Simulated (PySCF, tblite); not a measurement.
# C2H10GeSSi: geometry, infrared bands and NMR shifts

What infrared bands and NMR shifts should C2H10GeSSi (`CS[Si@@H](C)[GeH3]`) show?

Programs: tblite 0.8.0 and PySCF 2.14.0, with density-fitted response routines of our own. Each step states its level of theory. These are calculated values for one molecule in the gas phase, unless marked as measured. Atoms are numbered from 0 throughout.

## 1. The molecule as given

15 atoms, charge 0, multiplicity 1; geometry from: force field or distance geometry start.

Bonds of the start (Å): C0–S1 1.82, S1–Si2 2.13, Si2–C3 1.87, Si2–Ge4 2.32, C0–H5 1.13, C0–H6 1.09, C0–H7 1.12, Si2–H8 1.48, C3–H9 1.11, C3–H10 1.12, C3–H11 1.11, Ge4–H12 1.56, Ge4–H13 1.56, Ge4–H14 1.54.

## 2. Relaxing the molecule with GFN2-xTB

What the job is given:

```
{"job": {"kind": "relax", "xc": "GFN2-xTB", "basis": "xTB"}, "charge": 0, "multiplicity": 1}
C      2.799600     0.649400    -0.008500
S      1.460400    -0.094000     0.983200
Si    -0.282300    -0.311100    -0.220400
C     -1.063200    -1.976000     0.104700
Ge    -1.859300     1.332400     0.210400
H      2.352400     0.807900    -1.030000
H      3.670000    -0.004700    -0.065500
H      3.041700     1.651700     0.436500
H      0.154600    -0.255800    -1.628900
H     -0.810500    -2.348900     1.123900
H     -2.165400    -1.831200    -0.025200
H     -0.656700    -2.704800    -0.632200
H     -1.576500     2.487600    -0.795000
H     -3.273600     0.789800    -0.150900
H     -1.795600     1.815800     1.675900
```

Run with:

```
OMP_NUM_THREADS=1 python probes_run.py task.json out
```

The driver reads the jobs from task.json and runs them one after another.

**Question.** This job is followed by: GFN2-xTB harmonic vibrations, gas phase; GIAO PBE0/pcSseg-1 NMR shielding, non-relativistic, gas phase. Predict these results of the whole session: strongest single infrared mode (GFN2-xTB); zero-point energy (GFN2-xTB); ¹³C shifts against TMS (PBE0/pcSseg-1); ¹H shifts against TMS (PBE0/pcSseg-1, means over atoms taken as alike); ³³S shifts against CS2 (PBE0/pcSseg-1); ²⁹Si shifts against TMS (PBE0/pcSseg-1); ⁷³Ge shifts against GeMe4 (PBE0/pcSseg-1).

The runs gave:

| quantity | value |
| --- | --- |
| strongest single infrared mode (GFN2-xTB) | 793 cm⁻¹, 568 km/mol |
| zero-point energy (GFN2-xTB) | 66.2 kcal/mol |
| ¹³C shifts against TMS (PBE0/pcSseg-1) | 15.9, -2.7 ppm |
| ¹H shifts against TMS (PBE0/pcSseg-1, means over atoms taken as alike) | 5.30, 3.09, 2.03, 0.55 ppm |
| ³³S shifts against CS2 (PBE0/pcSseg-1) | -201 ppm |
| ²⁹Si shifts against TMS (PBE0/pcSseg-1) | -9.5 ppm |
| ⁷³Ge shifts against GeMe4 (PBE0/pcSseg-1) | -375 ppm |

Relaxing lowered the energy by 0.488 eV in 138 steps; the close pair that moved most is Ge4–H13, from 1.557 to 1.497 Å. No mode is imaginary among the 39: a minimum at this level. The strongest single mode, at 793 cm⁻¹, has its largest shares on H11, H12, H14 and H13 (the list is cut at 4 atoms). GFN2-xTB is a fitted tight-binding method: band positions and strengths are rough. Its intensities can rank the bands wrongly. At PBE0/pcSseg-1: The largest span, 265 ppm, is at S1, where the paramagnetic term is -354 ppm. Spin-orbit coupling is left out, which matters for shieldings and couplings at and beside the heavy atoms.

Wall times with 15 atoms in the input: PBE0/pcSseg-1 NMR shielding in PySCF, 85 s, on one thread of AMD EPYC. Each time covers all that its run computed. The hosts were shared with other jobs, which can slow a run.
